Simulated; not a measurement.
# NbMoS3: what a guessed cell relaxes into

Where does this trial cell of NbMoS3 go when cell and atoms are let free?

Computed with an electronic-structure code (DFT PBE, scalar-relativistic, plane waves, PAW, unless a step's input says otherwise).

**1. The starting structure**

It takes space group P6/mmm (No. 191, hexagonal). The conventional cell has a = 4.796 Å, b = 4.796 Å, c = 5.192 Å, α = 90.00°, β = 90.00°, γ = 120.00°. Nb (site symmetry 6/mmm) is surrounded by 6 S at 2.40 Å and 2 Mo at 2.60 Å. Mo (site symmetry 6/mmm) is surrounded by 2 Nb at 2.60 Å. S (site symmetry mmm) is surrounded by 4 S at 2.40 Å and 2 Nb at 2.40 Å.

Structure file:

```cif
data_structure
_symmetry_space_group_name_H-M 'P 1'
_symmetry_Int_Tables_number 1
_cell_length_a 4.7965
_cell_length_b 4.7965
_cell_length_c 5.1917
_cell_angle_alpha 90.000
_cell_angle_beta 90.000
_cell_angle_gamma 120.000
_cell_volume 103.44
loop_
_atom_site_label
_atom_site_type_symbol
_atom_site_fract_x
_atom_site_fract_y
_atom_site_fract_z
_atom_site_occupancy
Nb1 Nb 0.00000 0.00000 0.00000 1
Mo1 Mo 0.00000 0.00000 0.50000 1
S1 S 0.50000 0.00000 0.00000 1
S2 S 0.00000 0.50000 0.00000 1
S3 S 0.50000 0.50000 0.00000 1
```

Recipe of the guess: random cell by space group and Wyckoff sites (P6/mmm, No. 191). The dimensions are guesses.

**2. A first look at the guess**

input.yaml

```yaml
crystal:
  lattice:
    - [4.79648982, 0.0, 0.0]
    - [-2.39824491, 4.15388203, 0.0]
    - [0.0, 0.0, 5.19174628]
  atoms:
    - { symbol: Nb, position: [0.0, 0.0, 0.0] }
    - { symbol: Mo, position: [0.0, 0.0, 0.5], spin: 1.0 }
    - { symbol: S, position: [0.5, 0.0, 0.0] }
    - { symbol: S, position: [0.0, 0.5, 0.0] }
    - { symbol: S, position: [0.5, 0.5, 0.0] }
basis:
  ecutwfc: 420
kpoints:
  mp_grid: { grid: [6, 6, 4] }
hamiltonian:
  xc: pbe
scf:
  occupations: { method: gaussian, width: 0.1 }
  lower_state_search: "off"
output:
  forces: true
  stress: true
  eigenvalues: true
  populations: true
magnetization:
  spin_polarized: true
```

Started as:

```bash
> dft run input.yaml --threads 1 --pin off --max-ram 2560MiB --backend cpu --events-out ev --progress --plain --runs-dir out
```

Log (excerpt; [...] marks lines left out):

```text
[...]
SCF converged after 15 iterations
Magnetization: 4.2194 μB (24.6097 up, 20.3903 down)
Absolute magnetization: 4.4931 μB (∫|ρ↑−ρ↓|, with the PAW one-centre terms)
Spin contamination: 0.1569 ħ² per cell (⟨S²⟩ above its minimum at these occupations)
Per-site moments (μB) at R_I (Å): [(-0.09862240226707987, 0.9892760250042553), (2.7258989324253164, 1.0707976702500002), (0.05873565373376938, 0.9892760250042553), (0.05873565373376964, 0.9892760250042553), (0.058735653733769745, 0.9892760250042553)]
Free energy (F): -12208.166726 eV
[...]
E sigma→0 (E₀):  -12208.153434 eV
Entropy (-TS):   -0.026584 eV (-5.317 meV/atom)
Fermi energy:    10.208667 eV
[...]
  atom   3  S      0.00000000     0.00000000     0.00000000
  atom   4  S      0.00000000     0.00000000     0.00000000
  atom   5  S      0.00000000     0.00000000     0.00000000
[...]
--- Stress (GPa, compression-positive) ---
       25.284708      -0.000000      -0.000000
        0.000000      25.284708      -0.000000
       -0.000000      -0.000000       5.254611
  P = ⅓ Tr σ = 18.6080 GPa (186.080 kbar)
--- Band table (eV; the first three rows and the last of 42) ---
[... band rows left out ...]
[...]
--- Löwdin populations: 5 sites ---
  site symbol       q [e]    m [muB]
     0     Nb     13.1167    -0.1085
     1     Mo     13.6430     4.0462
     2      S      5.9355     0.0847
     3      S      5.9355     0.0847
     4      S      5.9355     0.0847
  spilling = 0.009643 (of n_electrons = 45.000000)
```

It took 10 s on 1 thread of AMD EPYC 7B13 (Zen 3), shared host; peak memory 0.48 GiB.

Per atom:

```csv
atom,moment in the atom's sphere (μB),Löwdin electrons
Nb1,-0.10,13.12
Mo2,2.73,13.64
S3,0.06,5.94
S4,0.06,5.94
S5,0.06,5.94
```

The Löwdin counts miss 0.43 of the 45 electrons, which the atomic orbitals do not span, so they are no charges.

Read-out: pressure 18.6 GPa, largest force 0.00 eV/Å, gap on this mesh none (metal). A guess like this is first relaxed loosely on the coarse mesh.

**3. Rough relaxation on the coarse mesh**

Changes to input.yaml since step 2:

```diff
@@ -27 +27,6 @@
   spin_polarized: true
+relax:
+  adjacent_minimum: "off"
+  f_tol: 0.04
+  max_steps: 70
+  cell: { stress_tol: 0.4 }
```

Started as:

```bash
> dft run input.yaml --threads 1 --pin off --max-ram 2560MiB --backend cpu --events-out ev --progress --plain --runs-dir out
```

Log:

```text
Warning: RAYON_NUM_THREADS=1 ignored (pool sized by the plan → 1); use --threads N
Engine: dft, x86_64-unknown-linux-gnu
Pseudopotentials: kind: paw
Pseudopotential: Nb, paw, valence charge 13, recommended cutoff 420 eV (normal), Nb.paw
Pseudopotential: Mo, paw, valence charge 14, recommended cutoff 420 eV (normal), Mo.paw
Pseudopotential: S, paw, valence charge 6, recommended cutoff 420 eV (normal), S.paw
Functional definition: PBE
  parameter kappa = 0.804
  parameter beta = 0.06672455060314922
  exchange = pbe_x(kappa = kappa, mu = beta*pi^2/3)
  correlation = pbe_c(beta = beta)
Crystal: 5 atoms, lattice volume = 103.441 Å³
Basis set: ecut = 420 eV, 2009 PW (Γ), exchange–correlation on 72×72×72 points (8 copies of the dense FFT grid, shifted against one another)
Bands: 28, of which v1, the nominal top of the filled ones, is band 23 counted from 1 (22 counted from 0)
Symmetry: 24 space group operations
Space group: P6/mmm (ITA 191), of the structure as read, at distance tolerance 4.7e-5 Å
Magnetic group: BNS 191.233 (UNI 1463), of the structure as read, at distance tolerance 4.7e-5 Å
k-points: 21 of 144
Non-local potential: Nb, projectors of the file, l = 0: 3, l = 1: 2, l = 2: 2, l = 3: 1
Non-local potential: Mo, projectors of the file, l = 0: 3, l = 1: 2, l = 2: 2, l = 3: 1
Non-local potential: S, projectors of the file, l = 0: 2, l = 1: 2, l = 2: 2
PAW form: soft (Blöchl's): semilocal exchange-correlation on the pseudo side does not see the compensation charge
PAW one-centre angular grid: Nb, 590 points (default); XC on 64 Gauss nodes
PAW one-centre angular grid: Mo, 590 points (default); XC on 64 Gauss nodes
PAW one-centre angular grid: S, 110 points (default); XC on 64 Gauss nodes
Initial density: superposition of atomic densities (chi_scale 0.1, normalization cell, long waves kept (reshape's long-wave potential 0.01 eV rms))
Starting moments: Σ|m| = 1 μB on 1 of 5 sites
Initial wavefunctions: pseudopotential atomic-orbital guess
Functional: x = pbe(κ = 0.804, μ = 0.2195149727645171), c = pbe(β = 0.06672455060314922)
SCF iter   1: F=—  HF=-12211.777444 eV  |F-HF|=—  |Δ(HF+E_count)|=         —  Δρ=7.29e-2 (↑7.29e-2 ↓5.48e-2)  dr2=4.99e1  dr2_m=1.82e-1  M=0.642 μB ∫|m|=0.759 μB  β_m=0.30  ethr=3.10e-3  ⟨swp⟩=5.8  Hψ=4990  notcnv=0
preconditioner: auto → Kerker (q_TF=auto, 2.375 Å⁻¹)  [metal: Δε(μ)=0.031 eV  Ē_g=7.769 eV  σ=0.100 eV  W_gap=0.17  n_scr=20 (ndim 8)  ℏωp=19.7 eV  f_vac=0.025  D(μ)=4.54/eV (n_scr^D=28)]
spin=Collinear: Kerker preconditioning applied to the charge; magnetization (m = ρ↑ − ρ↓) channel mixes plain (no charge-response kernel on spin).
SCF iter   2: F=—  HF=-12207.858611 eV  |F-HF|=—  |Δ(HF+E_count)|=    3.92e0  Δρ=2.76e-2 (↑2.13e-2 ↓2.76e-2)  dr2=2.51e0  dr2_m=7.22e-2  M=1.231 μB ∫|m|=1.273 μB  β_m=1.00  ethr=3.10e-3  ⟨swp⟩=3.0  Hψ=2867  notcnv=0  defer=17
SCF iter   3: F=—  HF=-12207.697423 eV  |F-HF|=—  |Δ(HF+E_count)|=   1.61e-1  Δρ=1.90e-2 (↑1.90e-2 ↓1.84e-2)  dr2=9.17e-1  dr2_m=1.57e-1  M=2.054 μB ∫|m|=2.139 μB  β_m=1.00  ethr=3.10e-3  ⟨swp⟩=2.1  Hψ=1625  notcnv=0  defer=13
SCF iter   4: F=—  HF=-12207.809008 eV  |F-HF|=—  |Δ(HF+E_count)|=   1.12e-1  Δρ=1.77e-2 (↑1.76e-2 ↓1.77e-2)  dr2=2.53e-1  dr2_m=2.47e-1  M=3.201 μB ∫|m|=3.311 μB  β_m=1.00  ethr=2.04e-3  ⟨swp⟩=2.6  Hψ=1966  notcnv=0  defer=13
SCF iter   5: F=—  HF=-12208.015118 eV  |F-HF|=—  |Δ(HF+E_count)|=   2.06e-1  Δρ=9.46e-3 (↑9.46e-3 ↓6.81e-3)  dr2=8.66e-2  dr2_m=4.84e-2  M=3.696 μB ∫|m|=3.891 μB  β_m=1.00  ethr=5.61e-4  ⟨swp⟩=2.4  Hψ=2059  notcnv=0  defer=26
SCF iter   6: F=—  HF=-12208.078135 eV  |F-HF|=—  |Δ(HF+E_count)|=   6.30e-2  Δρ=3.88e-3 (↑3.88e-3 ↓2.78e-3)  dr2=2.15e-2  dr2_m=6.90e-3  M=3.861 μB ∫|m|=4.114 μB  β_m=0.30  ethr=1.92e-4  ⟨swp⟩=2.0  Hψ=2061  notcnv=0  defer=27
Mixer restart at iter 6: flushing history
spin-set hold released at iteration 6 (site moments contracting): the magnetisation degrees of freedom join the quasi-Newton model from the next iteration; the mixer history was flushed
SCF iter   7: F=—  HF=-12208.112671 eV  |F-HF|=—  |Δ(HF+E_count)|=   3.45e-2  Δρ=3.46e-3 (↑3.46e-3 ↓2.50e-3)  dr2=1.59e-2  dr2_m=5.92e-3  M=3.912 μB ∫|m|=4.170 μB  β_m=0.65  ethr=4.78e-5  ⟨swp⟩=1.2  Hψ=1172  notcnv=0  defer=27
SCF iter   8: F=—  HF=-12208.160968 eV  |F-HF|=—  |Δ(HF+E_count)|=   4.83e-2  Δρ=1.40e-3 (↑1.40e-3 ↓1.35e-3)  dr2=3.94e-3  dr2_m=1.20e-3  M=4.112 μB ∫|m|=4.395 μB  β_m=0.82  ethr=3.53e-5  ⟨swp⟩=2.3  Hψ=1925  notcnv=0  defer=27
SCF iter   9: F=—  HF=-12208.165128 eV  |F-HF|=—  |Δ(HF+E_count)|=   4.16e-3  Δρ=9.24e-4 (↑9.24e-4 ↓6.74e-4)  dr2=2.46e-3  dr2_m=3.01e-4  M=4.191 μB ∫|m|=4.464 μB  β_m=0.91  ethr=8.76e-6  ⟨swp⟩=2.1  Hψ=1682  notcnv=0  defer=27
SCF iter  10: F=—  HF=-12208.166498 eV  |F-HF|=—  |Δ(HF+E_count)|=   1.37e-3  Δρ=4.70e-4 (↑4.70e-4 ↓1.88e-4)  dr2=4.13e-4  dr2_m=7.23e-5  M=4.222 μB ∫|m|=4.498 μB  β_m=0.93  ethr=5.48e-6  ⟨swp⟩=2.3  Hψ=1866  notcnv=0  defer=27
SCF iter  11: F=—  HF=-12208.166662 eV  |F-HF|=—  |Δ(HF+E_count)|=   1.64e-4  Δρ=1.19e-4 (↑1.08e-4 ↓1.19e-4)  dr2=1.29e-4  dr2_m=1.02e-6  M=4.221 μB ∫|m|=4.495 μB  β_m=0.91  ethr=9.17e-7  ⟨swp⟩=2.0  Hψ=1709  notcnv=0  defer=27
SCF iter  12: F=—  HF=-12208.166735 eV  |F-HF|=—  |Δ(HF+E_count)|=   7.34e-5  Δρ=4.70e-5 (↑4.57e-5 ↓4.70e-5)  dr2=1.45e-5  dr2_m=7.34e-7  M=4.219 μB ∫|m|=4.492 μB  β_m=0.95  ethr=2.87e-7  ⟨swp⟩=2.0  Hψ=1498  notcnv=0  defer=26
SCF iter  13: F=—  HF=-12208.166723 eV  |F-HF|=—  |Δ(HF+E_count)|=   1.25e-5  Δρ=2.53e-5 (↑2.53e-5 ↓1.59e-5)  dr2=2.68e-6  dr2_m=2.03e-7  M=4.219 μB ∫|m|=4.492 μB  β_m=0.98  ethr=3.22e-8  ⟨swp⟩=2.1  Hψ=1580  notcnv=0  defer=22
SCF iter  14: F=—  HF=-12208.166726 eV  |F-HF|=—  |Δ(HF+E_count)|=   2.59e-6  Δρ=5.27e-6 (↑4.46e-6 ↓5.27e-6)  dr2=1.77e-7  dr2_m=9.30e-9  M=4.219 μB ∫|m|=4.491 μB  β_m=0.99  ethr=5.95e-9  ⟨swp⟩=2.1  Hψ=1547  notcnv=0  defer=22
iter 15 did not close the SCF: its close was put off until two iterations running show no level that it waits for move by more than its bar (scf_convergence_deferred on its scf_iter line)
SCF iter  15: F=-12208.166726 eV  HF=-12208.166726 eV  |F-HF|=5.68e-9  |Δ(HF+E_count)|=   4.24e-8  Δρ=1.52e-6 (↑1.52e-6 ↓8.40e-7)  dr2=1.07e-8  dr2_m=5.89e-10  M=4.219 μB ∫|m|=4.491 μB  β_m=0.99  ethr=2.22e-10  ⟨swp⟩=6.8  Hψ=4458  notcnv=0
iter 16 did not close the SCF: its close was put off until two iterations running show no level that it waits for move by more than its bar (scf_convergence_deferred on its scf_iter line)
SCF iter  16: F=-12208.166726 eV  HF=-12208.166726 eV  |F-HF|=1.46e-10  |Δ(HF+E_count)|=   1.18e-9  Δρ=3.19e-7 (↑3.19e-7 ↓2.29e-7)  dr2=5.22e-10  dr2_m=1.57e-11  M=4.219 μB ∫|m|=4.491 μB  β_m=1.00  ethr=2.39e-11  ⟨swp⟩=1.9  Hψ=3072  notcnv=0
SCF iter  17: F=-12208.166726 eV  HF=-12208.166726 eV  |F-HF|=2.91e-11  |Δ(HF+E_count)|=  4.75e-10  Δρ=7.30e-8 (↑5.74e-8 ↓7.30e-8)  dr2=1.89e-11  dr2_m=1.02e-12  M=4.219 μB ∫|m|=4.491 μB  ethr=1.16e-12  ⟨swp⟩=1.0  Hψ=2907  notcnv=0
SCF 1 converged in 17 iterations: F = -12208.166726 eV  dr2 = 1.89e-11
relax step   1: F+E_penalty+E_count = -12208.16672558 eV  Δ(F+E_penalty+E_count) = +0.000e0 eV  max|allowed force component| = 1.189e-29 eV/Å  Δτ_max = 0.0000 Å  P = +18.608 GPa  Ω = 103.441 Å³  (17 SCF iters, dr2 threshold 1.00e-7 eV, accepted)
[... from here on, the SCF cycles and remarks between the steps are left out ...]
relax step   2: F+E_penalty+E_count = -12209.23087311 eV  Δ(F+E_penalty+E_count) = -1.064e0 eV  max|allowed force component| = 1.272e-30 eV/Å  Δτ_max = 0.0000 Å  P = +4.404 GPa  Ω = 118.992 Å³  energy of the carried Pulay correction = -1.740e-3 eV  (11 SCF iters, dr2 threshold 5.00e-7 eV, accepted)
relax step   3: F+E_penalty+E_count = -12209.34045018 eV  Δ(F+E_penalty+E_count) = -1.096e-1 eV  max|allowed force component| = 3.760e-30 eV/Å  Δτ_max = 0.0000 Å  P = +1.043 GPa  Ω = 123.645 Å³  energy of the carried Pulay correction = -2.236e-3 eV  (10 SCF iters, dr2 threshold 5.00e-7 eV, accepted)
relax step   4: F+E_penalty+E_count = -12209.35703020 eV  Δ(F+E_penalty+E_count) = -1.658e-2 eV  max|allowed force component| = 2.472e-30 eV/Å  Δτ_max = 0.0000 Å  P = +0.038 GPa  Ω = 124.578 Å³  energy of the carried Pulay correction = -2.353e-3 eV  (7 SCF iters, dr2 threshold 5.00e-7 eV, accepted)
relax step   5: F+E_penalty+E_count = -12209.36154252 eV  Δ(F+E_penalty+E_count) = -4.512e-3 eV  max|allowed force component| = 1.041e-29 eV/Å  Δτ_max = 0.0000 Å  P = -0.091 GPa  Ω = 123.821 Å³  energy of the carried Pulay correction = -2.297e-3 eV  (9 SCF iters, dr2 threshold 5.00e-7 eV, accepted)
relax step   6: F+E_penalty+E_count = -12209.37025117 eV  Δ(F+E_penalty+E_count) = -8.709e-3 eV  max|allowed force component| = 2.840e-30 eV/Å  Δτ_max = 0.0000 Å  P = -0.361 GPa  Ω = 123.041 Å³  energy of the carried Pulay correction = -2.236e-3 eV  (8 SCF iters, dr2 threshold 5.00e-7 eV, accepted)
relax step   7: F+E_penalty+E_count = -12209.40826980 eV  Δ(F+E_penalty+E_count) = -3.802e-2 eV  max|allowed force component| = 2.603e-30 eV/Å  Δτ_max = 0.0000 Å  P = -0.357 GPa  Ω = 120.844 Å³  energy of the carried Pulay correction = -2.055e-3 eV  (10 SCF iters, dr2 threshold 5.00e-7 eV, accepted)
relax step   8: F+E_penalty+E_count = -12209.48826952 eV  Δ(F+E_penalty+E_count) = -8.000e-2 eV  max|allowed force component| = 2.800e-30 eV/Å  Δτ_max = 0.0000 Å  P = +0.135 GPa  Ω = 116.606 Å³  energy of the carried Pulay correction = -1.687e-3 eV  (10 SCF iters, dr2 threshold 5.00e-7 eV, accepted)
relax step   9: F+E_penalty+E_count = -12209.49163977 eV  Δ(F+E_penalty+E_count) = -3.370e-3 eV  max|allowed force component| = 2.314e-30 eV/Å  Δτ_max = 0.0000 Å  P = +0.176 GPa  Ω = 116.606 Å³  stress off target by 3.86e-1 GPa  SCF on the basis re-selected at this cell (its energy is not comparable with the rows above)  (6 SCF iters)
basis re-selected at this cell: Δ(F+E_penalty+E_count) = -3.370e-3 eV, ΔP = +0.041 GPa vs the last step (what re-selecting the basis moved, of the pressure what is left beyond the Pulay correction that the steps carried, after the strain that the cell walked since its last selection, with what the two solves' SCF thresholds leave and, on support functions, any second-order correction that the steps lacked; it is no measure of the basis error at this ecutwfc). This SCF's stress stands 3.86e-1 GPa from its target on what of the cell is left free (relax.cell.stress_tol is 4.00e-1 GPa) and its largest allowed force component is 2.31e-30 eV/Å (relax.f_tol is 4.00e-2 eV/Å): within both
SCF converged after 6 iterations
Magnetization: 2.8499 μB (23.9249 up, 21.0751 down)
Absolute magnetization: 3.6562 μB (∫|ρ↑−ρ↓|, with the PAW one-centre terms)
Spin contamination: 0.2119 ħ² per cell (⟨S²⟩ above its minimum at these occupations)
Per-site moments (μB) at R_I (Å): [(-0.26434461289468053, 1.0110840399135155), (2.098609971345985, 1.0110840399135155), (-0.004953032701967574, 1.080915761809955), (-0.004953032701967013, 1.080915761809955), (-0.004953032701967175, 1.080915761809955)]
Free energy (F): -12209.491640 eV
Harris-Foulkes:  -12209.491640 eV  (|F-HF|=4.37e-11)
Internal energy: -12209.478731 eV  (E = F + TS)
E sigma→0 (E₀):  -12209.485185 eV
Entropy (-TS):   -0.012909 eV (-2.582 meV/atom)
Fermi energy:    8.372673 eV
--- Per-component energies (eV) ---
  E_band       = -404.206806
  E_kinetic    = 1155.786249
  E_local      = -3433.671519  (includes V_loc(G=0)·N_el)
  E_nonlocal   = 357.745182
  E_hartree    = 1242.267589
  E_xc         = -646.207110
  E_vxc        = -698.735833  (∫ρ·V_xc dr)
  E_paw        = -8078.167446  (= ΣΔE_a)
  E_vpaw       = -269.867590  (= ΣTr[D̂ρ^β])
  E_aug_tail   = 0.000053  (compensation charges beyond the density's cutoff)
  E_ewald      = -2807.231729
  E_smearing   = -0.012909  (= −TS)
  E_closure    = -0.000000  (closes the sum)
  Σ components = -12209.491640   (vs F -12209.491640, Δ=0.00e0)
--- Forces (eV/Å), atoms counted from 1 ---
  atom   1  Nb     0.00000000     0.00000000     0.00000000
  atom   2  Mo    -0.00000000    -0.00000000     0.00000000
  atom   3  S     -0.00000000    -0.00000000     0.00000000
  atom   4  S      0.00000000    -0.00000000     0.00000000
  atom   5  S     -0.00000000    -0.00000000    -0.00000000
  max |Σ_I F_I| component: 6.31e-30 eV/Å
--- Stress (GPa, compression-positive) ---
        0.385552       0.000000      -0.000000
        0.000000       0.385552      -0.000000
       -0.000000      -0.000000      -0.241732
  P = ⅓ Tr σ = 0.1765 GPa (1.765 kbar)
--- Band table (eV; the first three rows and the last of 42) ---
  k-point 0 ↑: bands = ["-52.9344", "-47.1105", "-27.5472", "-27.2002", "-27.2002", "-23.3142", "-23.3142", "-22.6933", "-7.2155", "-3.5478", "-3.5478", "0.9703", "2.8622", "2.8622", "3.9998", "4.2216", "5.0919", "5.0919", "7.1252", "7.1308", "7.1308", "7.3732", "7.3732", "8.8811", "9.1159", "9.1159", "9.9168", "11.1336"]
[... 3 lines left out ...]
--- Relaxed structure (8 steps of the walk, 8 accepted, 1 SCFs on fresh bases) ---
  F+E_penalty+E_count = -12209.49163977 eV   max|allowed force component| = 2.314e-30 eV/Å   (the final SCF, on the basis selected at the relaxed cell)
  cell:  # Å, volume = 116.6057 Å³
    - [5.2408036936240245, -1.4168790983265485e-32, -3.2721037159262207e-18]
    - [-2.6204018468120123, 4.5386691349257235, 1.6360518579631111e-18]
    - [-3.541742594858795e-18, 8.520208488983217e-34, 4.90222564806553]
  atoms:
    - { symbol: Nb, position: [-1.348740932359084e-33, 1.5788105310217111e-34, 1.4836824602749686e-67] }
    - { symbol: Mo, position: [0.0, 1.7164553769504937e-34, 0.5] }
    - { symbol: S, position: [0.5, -5.450252934408068e-35, -4.81482486096809e-35] }
    - { symbol: S, position: [-2.7755575615628914e-17, 0.49999999999999994, 4.81482486096809e-35] }
    - { symbol: S, position: [0.5, 0.49999999999999994, 0.0] }
--- Löwdin populations: 5 sites ---
  site symbol       q [e]    m [muB]
     0     Nb     12.7303    -0.3669
     1     Mo     13.5905     3.2316
     2      S      6.1317    -0.0106
     3      S      6.1317    -0.0106
     4      S      6.1317    -0.0106
  spilling = 0.006314 (of n_electrons = 45.000000)
```

Wall time 71 s (1 thread of AMD EPYC 7B13 (Zen 3), shared host); peak memory 0.49 GiB.

Step by step:

```
step  energy from step 1 (eV/cell)  largest force component (eV/Å)  pressure (GPa)  volume (Å³)
   1                        0.0000                          0.0000           18.61       103.44
   2                       -1.0641                          0.0000            4.40       118.99
   3                       -1.1737                          0.0000            1.04       123.64
   4                       -1.1903                          0.0000            0.04       124.58
   5                       -1.1948                          0.0000           -0.09       123.82
   6                       -1.2035                          0.0000           -0.36       123.04
   7                       -1.2415                          0.0000           -0.36       120.84
   8                       -1.3215                          0.0000            0.14       116.61
   9                       -1.3249                          0.0000            0.18       116.61
```

Step 1 is the start. Step 9 repeats the geometry before it on a plane-wave basis chosen anew for that cell, so its energy need not be comparable with the rows above.

|  | before | after | change |
| --- | --- | --- | --- |
| a (Å) | 4.796 | 5.241 | +9.3 % |
| b (Å) | 4.796 | 5.241 | +9.3 % |
| c (Å) | 5.192 | 4.902 | -5.6 % |
| volume (Å³/atom) | 20.69 | 23.32 | +12.7 % |
| shortest distance (Å) | 2.398 | 2.451 | +2.2 % |
| space group (0.01 Å) | P6/mmm | P6/mmm | same |

Forces and stress were held to the start's 24 operations: a distortion of lower symmetry was not tested.

Site by site:

```csv
atom,moment in the atom's sphere (μB),Löwdin electrons
Nb1,-0.26,12.73
Mo2,2.10,13.59
S3,0.00,6.13
S4,0.00,6.13
S5,0.00,6.13
```

The Löwdin counts miss 0.28 of the 45 electrons, which the atomic orbitals do not span, so they are no charges.

(Part 1 of 3 ends here.)
